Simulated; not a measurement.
# NbAu3: what a guessed cell relaxes into

Aim: relax a trial structure of NbAu3 and see where it ends.

Computed with an electronic-structure code (DFT PBE, scalar-relativistic, plane waves, PAW, unless a step's input says otherwise).

## Step 1: The structure to begin with

Symmetry: Im-3m, No. 229, cubic system. The conventional cell has a = 5.689 Å, b = 5.689 Å, c = 5.689 Å, α = 90.00°, β = 90.00°, γ = 90.00°. Nb (site symmetry m-3m) is surrounded by 6 Au at 2.84 Å. Au (site symmetry 4/mmm) has 2 Nb at 2.84 Å and 4 Au at 2.84 Å as nearest neighbours.

Structure file:

```cif
data_structure
_symmetry_space_group_name_H-M 'P 1'
_symmetry_Int_Tables_number 1
_cell_length_a 4.9267
_cell_length_b 4.9267
_cell_length_c 4.9267
_cell_angle_alpha 109.471
_cell_angle_beta 109.471
_cell_angle_gamma 109.471
_cell_volume 92.05
loop_
_atom_site_label
_atom_site_type_symbol
_atom_site_fract_x
_atom_site_fract_y
_atom_site_fract_z
_atom_site_occupancy
Nb1 Nb 0.00000 0.00000 0.00000 1
Au1 Au 0.00000 0.50000 0.50000 1
Au2 Au 0.50000 0.00000 0.50000 1
Au3 Au 0.50000 0.50000 0.00000 1
```

A structure generator made this guess: random cell by space group and Wyckoff sites (Im-3m, No. 229). Its size is a rough estimate.

## Step 2: A first look at the guess

The input, input.yaml:

```yaml
crystal:
  lattice:
    - [-2.84440926, 2.84440926, 2.84440926]
    - [2.84440926, -2.84440926, 2.84440926]
    - [2.84440926, 2.84440926, -2.84440926]
  atoms:
    - { symbol: Nb, position: [0.0, 0.0, 0.0] }
    - { symbol: Au, position: [0.0, 0.5, 0.5] }
    - { symbol: Au, position: [0.5, 0.0, 0.5] }
    - { symbol: Au, position: [0.5, 0.5, 0.0] }
basis:
  ecutwfc: 420
kpoints:
  mp_grid: { grid: [4, 4, 4] }
hamiltonian:
  xc: pbe
scf:
  occupations: { method: gaussian, width: 0.1 }
  lower_state_search: "off"
output:
  forces: true
  stress: true
  eigenvalues: true
```

Launch:

```bash
$ dft run input.yaml --threads 1 --pin off --max-ram 2560MiB --backend cpu --events-out ev --progress --plain --runs-dir out
```

The log of the run, cut to the lines that bear on the results:

```text
Warning: RAYON_NUM_THREADS=1 ignored (pool sized by the plan → 1); use --threads N
[...]
Pseudopotentials: kind: paw
Pseudopotential: Nb, paw, valence charge 13, recommended cutoff 420 eV (normal), Nb.paw
Pseudopotential: Au, paw, valence charge 19, recommended cutoff 420 eV (normal), Au.paw
Functional definition: PBE
[...]
Crystal: 4 atoms, lattice volume = 92.053 Å³
Basis set: ecut = 420 eV, 1865 PW (Γ), exchange–correlation on 72×72×72 points (8 copies of the dense FFT grid, shifted against one another)
Bands: 42, of which v1, the nominal top of the filled ones, is band 35 counted from 1 (34 counted from 0)
Symmetry: 48 space group operations
Space group: Im-3m (ITA 229), of the structure as read, at distance tolerance 4.5e-5 Å
k-points: 8 of 64
[...]
SCF iter   1: F=—  HF=-43997.685790 eV  |F-HF|=—  |Δ(HF+E_count)|=         —  Δρ=7.21e-3  dr2=1.15e-1  ethr=1.77e-3  ⟨swp⟩=5.4  Hψ=1068  notcnv=0
[...]
SCF iter   7: F=-43997.672611 eV  HF=-43997.672611 eV  |F-HF|=2.60e-9  |Δ(HF+E_count)|=   6.05e-8  Δρ=3.07e-6  dr2=1.23e-8  ethr=1.43e-10  ⟨swp⟩=8.4  Hψ=1273  notcnv=0
[...]
SCF converged after 7 iterations
Free energy (F): -43997.672611 eV
[...]
E sigma→0 (E₀):  -43997.654477 eV
Entropy (-TS):   -0.036268 eV (-9.067 meV/atom)
Fermi energy:    14.038543 eV
[...]
--- Forces (eV/Å), atoms counted from 1 ---
  atom   1  Nb    -0.00000000     0.00000000    -0.00000000
  atom   2  Au     0.00000000    -0.00000000    -0.00000000
  atom   3  Au     0.00000000     0.00000000     0.00000000
  atom   4  Au     0.00000000    -0.00000000     0.00000000
[...]
--- Stress (GPa, compression-positive) ---
       -9.636485       0.000000       0.000000
        0.000000      -9.636485      -0.000000
        0.000000       0.000000      -9.636485
  P = ⅓ Tr σ = -9.6365 GPa (-96.365 kbar)
--- Band table (eV; the first three rows and the last of 8) ---
[...]
```

Wall time 1.7 s (1 thread of Arm Neoverse V2, shared host); peak memory 0.33 GiB.

Read-out: pressure -9.6 GPa, largest force 0.00 eV/Å, gap on this mesh none (metal). A guess like this is first relaxed loosely on the coarse mesh.

## Step 3: A loose first relaxation

input.yaml: that of step 2 with these lines changed.

```diff
@@ -23 +23,6 @@
   eigenvalues: true
+relax:
+  adjacent_minimum: "off"
+  f_tol: 0.04
+  max_steps: 70
+  cell: { stress_tol: 0.4 }
```

Launch:

```bash
$ dft run input.yaml --threads 1 --pin off --max-ram 2560MiB --backend cpu --events-out ev --progress --plain --runs-dir out
```

The log of the run:

```text
Warning: RAYON_NUM_THREADS=1 ignored (pool sized by the plan → 1); use --threads N
Engine: dft, aarch64-unknown-linux-gnu
[... 4 set-up lines as earlier in the session ...]
  parameter kappa = 0.804
  parameter beta = 0.06672455060314922
  exchange = pbe_x(kappa = kappa, mu = beta*pi^2/3)
  correlation = pbe_c(beta = beta)
Crystal: 4 atoms, lattice volume = 92.053 Å³
Basis set: ecut = 420 eV, 1865 PW (Γ), exchange–correlation on 72×72×72 points (8 copies of the dense FFT grid, shifted against one another)
Bands: 42, of which v1, the nominal top of the filled ones, is band 35 counted from 1 (34 counted from 0)
[... 2 set-up lines as earlier in the session ...]
k-points: 8 of 64
Non-local potential: Nb, projectors of the file, l = 0: 3, l = 1: 2, l = 2: 2, l = 3: 1
Non-local potential: Au, projectors of the file, l = 0: 3, l = 1: 2, l = 2: 2, l = 3: 1
PAW form: soft (Blöchl's): semilocal exchange-correlation on the pseudo side does not see the compensation charge
PAW one-centre angular grid: Nb, 590 points (default); XC on 64 Gauss nodes
PAW one-centre angular grid: Au, 590 points (default); XC on 64 Gauss nodes
Initial density: superposition of atomic densities (neutral atoms: chi_scale 0, normalization atom), corrected by the library's trained network
Initial wavefunctions: pseudopotential atomic-orbital guess
Functional: x = pbe(κ = 0.804, μ = 0.2195149727645171), c = pbe(β = 0.06672455060314922)
SCF iter   1: F=—  HF=-43997.685790 eV  |F-HF|=—  |Δ(HF+E_count)|=         —  Δρ=7.21e-3  dr2=1.15e-1  ethr=1.77e-3  ⟨swp⟩=5.4  Hψ=1068  notcnv=0
preconditioner: auto → Kerker (q_TF=auto, 2.607 Å⁻¹)  [metal: Δε(μ)=0.069 eV  Ē_g=5.960 eV  σ=0.100 eV  W_gap=0.36  n_scr=18 (ndim 8)  ℏωp=23.9 eV  f_vac=0.000  D(μ)=6.30/eV (n_scr^D=78)]
SCF iter   2: F=—  HF=-43997.677855 eV  |F-HF|=—  |Δ(HF+E_count)|=   7.94e-3  Δρ=4.12e-3  dr2=3.97e-2  ethr=1.64e-4  ⟨swp⟩=1.0  Hψ=400  notcnv=0
SCF iter   3: F=—  HF=-43997.672452 eV  |F-HF|=—  |Δ(HF+E_count)|=   5.40e-3  Δρ=6.32e-4  dr2=6.03e-4  ethr=5.68e-5  ⟨swp⟩=1.9  Hψ=378  notcnv=0
SCF iter   4: F=—  HF=-43997.672568 eV  |F-HF|=—  |Δ(HF+E_count)|=   1.16e-4  Δρ=2.19e-4  dr2=6.25e-5  ethr=8.62e-7  ⟨swp⟩=2.0  Hψ=463  notcnv=0
SCF iter   5: F=—  HF=-43997.672609 eV  |F-HF|=—  |Δ(HF+E_count)|=   4.11e-5  Δρ=6.96e-5  dr2=4.67e-6  ethr=8.93e-8  ⟨swp⟩=2.0  Hψ=470  notcnv=0
SCF iter   6: F=—  HF=-43997.672611 eV  |F-HF|=—  |Δ(HF+E_count)|=   1.91e-6  Δρ=1.40e-5  dr2=3.81e-7  ethr=6.68e-9  ⟨swp⟩=2.0  Hψ=462  notcnv=0
SCF iter   7: F=-43997.672611 eV  HF=-43997.672611 eV  |F-HF|=2.60e-9  |Δ(HF+E_count)|=   6.05e-8  Δρ=3.07e-6  dr2=1.23e-8  ethr=1.43e-10  ⟨swp⟩=8.4  Hψ=1273  notcnv=0
SCF 1 converged in 7 iterations: F = -43997.672611 eV  dr2 = 1.23e-8
relax step   1: F+E_penalty+E_count = -43997.67261131 eV  Δ(F+E_penalty+E_count) = +0.000e0 eV  max|allowed force component| = 3.339e-29 eV/Å  Δτ_max = 0.0000 Å  P = -9.636 GPa  Ω = 92.053 Å³  (7 SCF iters, dr2 threshold 1.00e-7 eV, accepted)
Crystal: 4 atoms, lattice volume = 79.236 Å³
Basis set: ecut = 420 eV, 1505 PW (Γ), exchange–correlation on 72×72×72 points (8 copies of the dense FFT grid, shifted against one another)
Initial density: handed on by an earlier stage of this run
Initial wavefunctions: those handed on with the density
SCF iter   1: F=—  HF=-43998.203173 eV  |F-HF|=—  |Δ(HF+E_count)|=         —  Δρ=3.77e-2  dr2=2.54e0  ethr=3.10e-3  ⟨swp⟩=4.8  Hψ=1016  notcnv=0
preconditioner: auto → Kerker (q_TF=auto, 2.673 Å⁻¹)  [metal: Δε(μ)=0.037 eV  Ē_g=6.505 eV  σ=0.100 eV  W_gap=0.20  n_scr=18 (ndim 8)  ℏωp=25.7 eV  f_vac=0.000  D(μ)=9.77/eV (n_scr^D=140)]
SCF iter   2: F=—  HF=-43997.983278 eV  |F-HF|=—  |Δ(HF+E_count)|=   2.20e-1  Δρ=1.68e-2  dr2=5.60e-1  ethr=3.10e-3  ⟨swp⟩=1.2  Hψ=402  notcnv=0  defer=2
SCF iter   3: F=—  HF=-43997.928008 eV  |F-HF|=—  |Δ(HF+E_count)|=   5.53e-2  Δρ=4.14e-3  dr2=4.69e-3  ethr=8.00e-4  ⟨swp⟩=1.9  Hψ=371  notcnv=0  defer=9
SCF iter   4: F=—  HF=-43997.928756 eV  |F-HF|=—  |Δ(HF+E_count)|=   7.48e-4  Δρ=1.03e-3  dr2=1.24e-3  ethr=6.70e-6  ⟨swp⟩=2.0  Hψ=629  notcnv=0  defer=9
SCF iter   5: F=—  HF=-43997.928656 eV  |F-HF|=—  |Δ(HF+E_count)|=   9.96e-5  Δρ=3.31e-4  dr2=9.82e-5  ethr=1.77e-6  ⟨swp⟩=1.0  Hψ=323  notcnv=0  defer=9
SCF iter   6: F=—  HF=-43997.928681 eV  |F-HF|=—  |Δ(HF+E_count)|=   2.45e-5  Δρ=9.00e-5  dr2=9.04e-6  ethr=1.40e-7  ⟨swp⟩=2.2  Hψ=464  notcnv=0  defer=9
SCF iter   7: F=—  HF=-43997.928681 eV  |F-HF|=—  |Δ(HF+E_count)|=   5.86e-7  Δρ=2.18e-5  dr2=5.71e-7  ethr=1.29e-8  ⟨swp⟩=1.8  Hψ=336  notcnv=0  defer=9
SCF iter   8: F=-43997.928681 eV  HF=-43997.928681 eV  |F-HF|=4.80e-10  |Δ(HF+E_count)|=   5.94e-9  Δρ=1.74e-6  dr2=1.54e-9  ethr=5.71e-10  ⟨swp⟩=8.2  Hψ=1172  notcnv=0
SCF 2 converged in 8 iterations: F = -43997.928681 eV  dr2 = 1.54e-9
relax step   2: F+E_penalty+E_count = -43997.92868124 eV  Δ(F+E_penalty+E_count) = -2.561e-1 eV  max|allowed force component| = 2.996e-29 eV/Å  Δτ_max = 0.0000 Å  P = +5.842 GPa  Ω = 79.236 Å³  energy of the carried Pulay correction = +3.410e-3 eV  (8 SCF iters, dr2 threshold 4.00e-7 eV, accepted)
Crystal: 4 atoms, lattice volume = 83.630 Å³
Basis set: ecut = 420 eV, 1601 PW (Γ), exchange–correlation on 72×72×72 points (8 copies of the dense FFT grid, shifted against one another)
iter 1 solved again at ethr=2.86e-4 eV; its pass at ethr=3.10e-3 eV (dr2=2.00e-1 eV) is discarded
SCF iter   1: F=—  HF=-43998.019695 eV  |F-HF|=—  |Δ(HF+E_count)|=         —  Δρ=1.01e-2  dr2=2.03e-1  ethr=2.86e-4  ⟨swp⟩=1.0  Hψ=1459  notcnv=0
preconditioner: auto → Resta (q_TF=auto, 2.649 Å⁻¹)  ε∞=15.5  [insulator: Δε(μ)=0.132 eV  Ē_g=6.579 eV  σ=0.100 eV  W_gap=0.59  n_scr=18 (ndim 8)  ℏωp=25.0 eV  f_vac=0.000  D(μ)=3.96/eV (n_scr^D=42)  ε∞_Penn≈15.5]
SCF iter   2: F=—  HF=-43997.993835 eV  |F-HF|=—  |Δ(HF+E_count)|=   2.59e-2  Δρ=5.14e-3  dr2=5.52e-2  ethr=2.86e-4  ⟨swp⟩=1.0  Hψ=336  notcnv=0
SCF iter   3: F=—  HF=-43997.985271 eV  |F-HF|=—  |Δ(HF+E_count)|=   8.56e-3  Δρ=9.47e-4  dr2=5.84e-4  ethr=7.89e-5  ⟨swp⟩=2.0  Hψ=365  notcnv=0
SCF iter   4: F=—  HF=-43997.985371 eV  |F-HF|=—  |Δ(HF+E_count)|=   1.01e-4  Δρ=2.62e-4  dr2=1.12e-4  ethr=8.34e-7  ⟨swp⟩=2.2  Hψ=568  notcnv=0
SCF iter   5: F=—  HF=-43997.985371 eV  |F-HF|=—  |Δ(HF+E_count)|=   3.94e-7  Δρ=5.72e-5  dr2=4.35e-6  ethr=1.60e-7  ⟨swp⟩=1.5  Hψ=341  notcnv=0
SCF iter   6: F=—  HF=-43997.985371 eV  |F-HF|=—  |Δ(HF+E_count)|=   5.10e-7  Δρ=3.13e-5  dr2=1.64e-6  ethr=5.71e-10  ⟨swp⟩=7.4  Hψ=1379  notcnv=0
SCF iter   7: F=-43997.985371 eV  HF=-43997.985371 eV  |F-HF|=9.46e-11  |Δ(HF+E_count)|=   1.06e-7  Δρ=4.13e-6  dr2=1.86e-8  ethr=5.71e-10  ⟨swp⟩=3.0  Hψ=1150  notcnv=0
SCF 3 converged in 7 iterations: F = -43997.985371 eV  dr2 = 1.86e-8
relax step   3: F+E_penalty+E_count = -43997.98537136 eV  Δ(F+E_penalty+E_count) = -5.669e-2 eV  max|allowed force component| = 2.992e-29 eV/Å  Δτ_max = 0.0000 Å  P = -1.236 GPa  Ω = 83.630 Å³  energy of the carried Pulay correction = +2.185e-3 eV  (7 SCF iters, dr2 threshold 4.00e-7 eV, accepted)
Crystal: 4 atoms, lattice volume = 82.827 Å³
iter 1 solved again at ethr=1.11e-5 eV; its pass at ethr=3.10e-3 eV (dr2=7.75e-3 eV) is discarded
SCF iter   1: F=—  HF=-43997.990094 eV  |F-HF|=—  |Δ(HF+E_count)|=         —  Δρ=2.16e-3  dr2=9.08e-3  ethr=1.11e-5  ⟨swp⟩=2.8  Hψ=1348  notcnv=0
preconditioner: auto → Resta (q_TF=auto, 2.653 Å⁻¹)  ε∞=16.0  [insulator: Δε(μ)=0.107 eV  Ē_g=6.485 eV  σ=0.100 eV  W_gap=0.51  n_scr=18 (ndim 8)  ℏωp=25.2 eV  f_vac=0.000  D(μ)=6.27/eV (n_scr^D=78)  ε∞_Penn≈16.0]
SCF iter   2: F=—  HF=-43997.989246 eV  |F-HF|=—  |Δ(HF+E_count)|=   8.49e-4  Δρ=9.96e-4  dr2=2.08e-3  ethr=1.11e-5  ⟨swp⟩=1.0  Hψ=336  notcnv=0
SCF iter   3: F=—  HF=-43997.988965 eV  |F-HF|=—  |Δ(HF+E_count)|=   2.81e-4  Δρ=1.78e-4  dr2=4.86e-5  ethr=2.97e-6  ⟨swp⟩=1.2  Hψ=339  notcnv=0
SCF iter   4: F=—  HF=-43997.988988 eV  |F-HF|=—  |Δ(HF+E_count)|=   2.33e-5  Δρ=4.52e-5  dr2=9.83e-7  ethr=6.94e-8  ⟨swp⟩=2.1  Hψ=401  notcnv=0
iter 5 did not close the SCF: its close was put off for the readings that it lacked (scf_convergence_deferred on its scf_iter line)
SCF iter   5: F=-43997.988988 eV  HF=-43997.988988 eV  |F-HF|=8.17e-9  |Δ(HF+E_count)|=   2.75e-7  Δρ=8.97e-6  dr2=7.89e-8  ethr=1.40e-9  ⟨swp⟩=2.2  Hψ=524  notcnv=0
SCF iter   6: F=-43997.988988 eV  HF=-43997.988988 eV  |F-HF|=1.59e-9  |Δ(HF+E_count)|=   2.28e-8  Δρ=2.71e-6  dr2=7.74e-9  ethr=1.13e-10  ⟨swp⟩=1.9  Hψ=1008  notcnv=0
SCF 4 converged in 6 iterations: F = -43997.988988 eV  dr2 = 7.74e-9
relax step   4: F+E_penalty+E_count = -43997.98898845 eV  Δ(F+E_penalty+E_count) = -3.617e-3 eV  max|allowed force component| = 3.349e-29 eV/Å  Δτ_max = 0.0000 Å  P = -0.110 GPa  Ω = 82.827 Å³  energy of the carried Pulay correction = +2.404e-3 eV  (6 SCF iters, dr2 threshold 4.00e-7 eV, accepted)
Basis set: ecut = 420 eV, 1601 PW (Γ), exchange–correlation on 64×64×64 points (8 copies of the dense FFT grid, shifted against one another)
Initial wavefunctions: pseudopotential atomic-orbital guess (no wavefunctions were taken with the density)
iter 1 solved again at ethr=6.09e-8 eV; its pass at ethr=3.10e-3 eV (dr2=4.27e-5 eV) is discarded
SCF iter   1: F=—  HF=-43997.986498 eV  |F-HF|=—  |Δ(HF+E_count)|=         —  Δρ=2.40e-4  dr2=7.64e-6  ethr=6.09e-8  ⟨swp⟩=3.4  Hψ=1898  notcnv=0
preconditioner: auto → Resta (q_TF=auto, 2.653 Å⁻¹)  ε∞=15.9  [insulator: Δε(μ)=0.112 eV  Ē_g=6.507 eV  σ=0.100 eV  W_gap=0.53  n_scr=18 (ndim 8)  ℏωp=25.2 eV  f_vac=0.000  D(μ)=5.58/eV (n_scr^D=54)  ε∞_Penn≈15.9]
SCF iter   2: F=—  HF=-43997.986488 eV  |F-HF|=—  |Δ(HF+E_count)|=   9.81e-6  Δρ=1.24e-4  dr2=1.93e-6  ethr=1.09e-8  ⟨swp⟩=2.0  Hψ=612  notcnv=0
SCF iter   3: F=—  HF=-43997.986505 eV  |F-HF|=—  |Δ(HF+E_count)|=   1.66e-5  Δρ=1.36e-5  dr2=2.39e-8  ethr=2.76e-9  ⟨swp⟩=2.0  Hψ=597  notcnv=0
iter 4 did not close the SCF: its close was put off for the readings that it lacked (scf_convergence_deferred on its scf_iter line)
SCF iter   4: F=-43997.986505 eV  HF=-43997.986505 eV  |F-HF|=4.95e-10  |Δ(HF+E_count)|=   4.18e-8  Δρ=1.39e-6  dr2=8.86e-10  ethr=3.41e-11  ⟨swp⟩=2.2  Hψ=615  notcnv=0
iter 5 did not close the SCF: its close was put off for the readings that it lacked (scf_convergence_deferred on its scf_iter line)
SCF iter   5: F=-43997.986505 eV  HF=-43997.986505 eV  |F-HF|=0.00e0  |Δ(HF+E_count)|=  6.69e-10  Δρ=2.37e-7  dr2=4.27e-11  ethr=1.27e-12  ⟨swp⟩=2.1  Hψ=505  notcnv=0
SCF iter   6: F=-43997.986505 eV  HF=-43997.986505 eV  |F-HF|=1.46e-11  |Δ(HF+E_count)|=  2.91e-11  Δρ=6.43e-8  dr2=4.32e-12  ethr=1.00e-12  ⟨swp⟩=2.6  Hψ=804  notcnv=0
SCF 5 converged in 6 iterations: F = -43997.986505 eV  dr2 = 4.32e-12
relax step   5: F+E_penalty+E_count = -43997.98650468 eV  Δ(F+E_penalty+E_count) = +2.484e-3 eV  max|allowed force component| = 3.285e-29 eV/Å  Δτ_max = 0.0000 Å  P = -0.107 GPa  Ω = 82.827 Å³  stress off target by 1.07e-1 GPa  SCF on the basis re-selected at this cell (its energy is not comparable with the rows above)  (6 SCF iters)
basis re-selected at this cell: Δ(F+E_penalty+E_count) = +2.484e-3 eV, ΔP = +0.003 GPa vs the last step (what re-selecting the basis moved, of the pressure what is left beyond the Pulay correction that the steps carried, after the strain that the cell walked since its last selection, with what the two solves' SCF thresholds leave and, on support functions, any second-order correction that the steps lacked; it is no measure of the basis error at this ecutwfc). The dense FFT grid was sized anew with the basis: this SCF ran on 32×32×32 points, the steps before it on 36×36×36, so part of this shift can come from that change (see relax.cell in the input reference). This SCF's stress stands 1.07e-1 GPa from its target on what of the cell is left free (relax.cell.stress_tol is 4.00e-1 GPa) and its largest allowed force component is 3.29e-29 eV/Å (relax.f_tol is 4.00e-2 eV/Å): within both
SCF converged after 6 iterations
Free energy (F): -43997.986505 eV
Harris-Foulkes:  -43997.986505 eV  (|F-HF|=1.46e-11)
Internal energy: -43997.958587 eV  (E = F + TS)
E sigma→0 (E₀):  -43997.972546 eV
Entropy (-TS):   -0.027917 eV (-6.979 meV/atom)
Fermi energy:    16.271368 eV
--- Per-component energies (eV) ---
  E_band       = -984.101083
  E_kinetic    = 2201.568652
  E_local      = -7243.838798  (includes V_loc(G=0)·N_el)
  E_nonlocal   = 337.682320
  E_hartree    = 2972.574757
  E_xc         = -857.386791
  E_vxc        = -1035.635044  (∫ρ·V_xc dr)
  E_paw        = -32190.835962  (= ΣΔE_a)
  E_vpaw       = -1189.032048  (= ΣTr[D̂ρ^β])
  E_aug_tail   = 0.004184  (compensation charges beyond the density's cutoff)
  E_ewald      = -9217.726950
  E_smearing   = -0.027917  (= −TS)
  E_closure    = 0.000000  (closes the sum)
  Σ components = -43997.986505   (vs F -43997.986505, Δ=0.00e0)
--- Forces (eV/Å), atoms counted from 1 ---
  atom   1  Nb    -0.00000000     0.00000000    -0.00000000
  atom   2  Au     0.00000000    -0.00000000     0.00000000
  atom   3  Au     0.00000000    -0.00000000     0.00000000
  atom   4  Au     0.00000000     0.00000000     0.00000000
  max |Σ_I F_I| component: 9.77e-29 eV/Å
--- Stress (GPa, compression-positive) ---
       -0.107237      -0.000000       0.000000
        0.000000      -0.107237      -0.000000
        0.000000       0.000000      -0.107237
  P = ⅓ Tr σ = -0.1072 GPa (-1.072 kbar)
--- Band table (eV; the first three rows and the last of 8) ---
  k-point 0: bands = ["-89.4577", "-89.4450", "-89.4450", "-41.0263", "-41.0263", "-41.0263", "-40.9023", "-40.9023", "-40.9023", "-40.7025", "-40.7025", "-40.7025", "-39.8292", "-15.8454", "-15.8454", "-15.8454", "8.0435", "9.9959", "9.9959", "9.9959", "10.0123", "10.0123", "10.8082", "11.1906", "11.1906", "12.6433", "12.6433", "12.6433", "13.4469", "13.4469", "13.4469", "15.1756", "17.1721", "17.1721", "17.1721", "17.6562", "17.6562", "19.1022", "19.1022", "19.1022", "20.1718", "20.1718"]
  k-point 1: bands = ["-89.4561", "-89.4467", "-89.4451", "-41.0328", "-41.0262", "-41.0255", "-40.9024", "-40.8737", "-40.8731", "-40.7324", "-40.7318", "-40.7027", "-39.8221", "-15.8551", "-15.8530", "-15.8465", "8.7756", "10.2394", "10.3190", "10.3684", "10.4741", "10.4747", "10.8586", "11.3905", "11.5755", "12.3447", "12.3928", "12.3959", "13.0369", "13.2874", "13.3233", "13.9844", "15.0184", "16.3870", "16.4732", "16.7908", "16.9806", "17.3761", "18.8836", "19.9520", "20.1147", "21.1045"]
  k-point 2: bands = ["-89.4535", "-89.4493", "-89.4451", "-41.0392", "-41.0260", "-41.0248", "-40.9025", "-40.8039", "-40.8033", "-40.8032", "-40.8018", "-40.7028", "-39.8151", "-15.8647", "-15.8605", "-15.8476", "9.8050", "10.5138", "10.8334", "10.9834", "11.2923", "11.3808", "11.4282", "11.5631", "11.8679", "11.8730", "11.8846", "11.9782", "12.3203", "12.6554", "12.9689", "13.2040", "13.3123", "15.2960", "15.5310", "16.0340", "16.3988", "16.7898", "18.4735", "20.0471", "20.5238", "21.5463"]
  k-point 7: bands = ["-89.4535", "-89.4535", "-89.4409", "-41.0276", "-41.0276", "-41.0276", "-40.9011", "-40.9011", "-40.9011", "-40.7027", "-40.7027", "-40.7027", "-39.8289", "-15.8486", "-15.8486", "-15.8486", "9.8730", "9.8730", "10.2836", "10.4981", "10.6996", "10.6996", "10.6996", "10.8513", "10.8513", "12.3887", "12.3887", "12.3887", "13.3551", "13.3551", "13.3551", "15.1752", "15.1752", "15.1752", "16.1070", "16.1070", "17.2842", "17.2842", "17.2842", "19.0811", "20.4895", "20.4895"]
--- Relaxed structure (4 steps of the walk, 4 accepted, 1 SCFs on fresh bases) ---
  F+E_penalty+E_count = -43997.98650468 eV   max|allowed force component| = 3.285e-29 eV/Å   (the final SCF, on the basis selected at the relaxed cell)
  cell:  # Å, volume = 82.8275 Å³
    - [-2.7460271384835617, 2.7460271384835617, 2.7460271384835617]
    - [2.7460271384835617, -2.7460271384835617, 2.7460271384835617]
    - [2.7460271384835617, 2.7460271384835617, -2.7460271384835617]
  atoms:
    - { symbol: Nb, position: [1.983671254008296e-36, -4.848974177619942e-36, -4.981218927875701e-36] }
    - { symbol: Au, position: [-1.1752157362561587e-34, 0.5, 0.5] }
    - { symbol: Au, position: [0.5, 8.228462269415591e-35, 0.5] }
    - { symbol: Au, position: [0.5, 0.5, -1.4400727839298276e-34] }
```

It took 9.5 s on 1 thread of Arm Neoverse V2, shared host; peak memory 0.35 GiB.

Step by step:

| step | energy from step 1 (eV/cell) | largest force component (eV/Å) | pressure (GPa) | volume (Å³) |
| --- | --- | --- | --- | --- |
| 1 | 0.0000 | 0.0000 | -9.64 | 92.05 |
| 2 | -0.2561 | 0.0000 | 5.84 | 79.24 |
| 3 | -0.3128 | 0.0000 | -1.24 | 83.63 |
| 4 | -0.3164 | 0.0000 | -0.11 | 82.83 |
| 5 | -0.3139 | 0.0000 | -0.11 | 82.83 |

Step 1 is the start. Step 5 repeats the geometry before it on a plane-wave basis chosen anew for that cell, so its energy need not be comparable with the rows above.

Lengths and angles in the start's conventional setting:

|  | before | after | change |
| --- | --- | --- | --- |
| a (Å) | 5.689 | 5.492 | -3.5 % |
| b (Å) | 5.689 | 5.492 | -3.5 % |
| c (Å) | 5.689 | 5.492 | -3.5 % |
| volume (Å³/atom) | 23.01 | 20.71 | -10.0 % |
| shortest distance (Å) | 2.844 | 2.746 | -3.5 % |
| space group (0.01 Å) | Im-3m | Im-3m | same |

The run keeps the 48 symmetry operations of the start, so it could not have lowered the symmetry.

(Continued in part 2 of 2.)
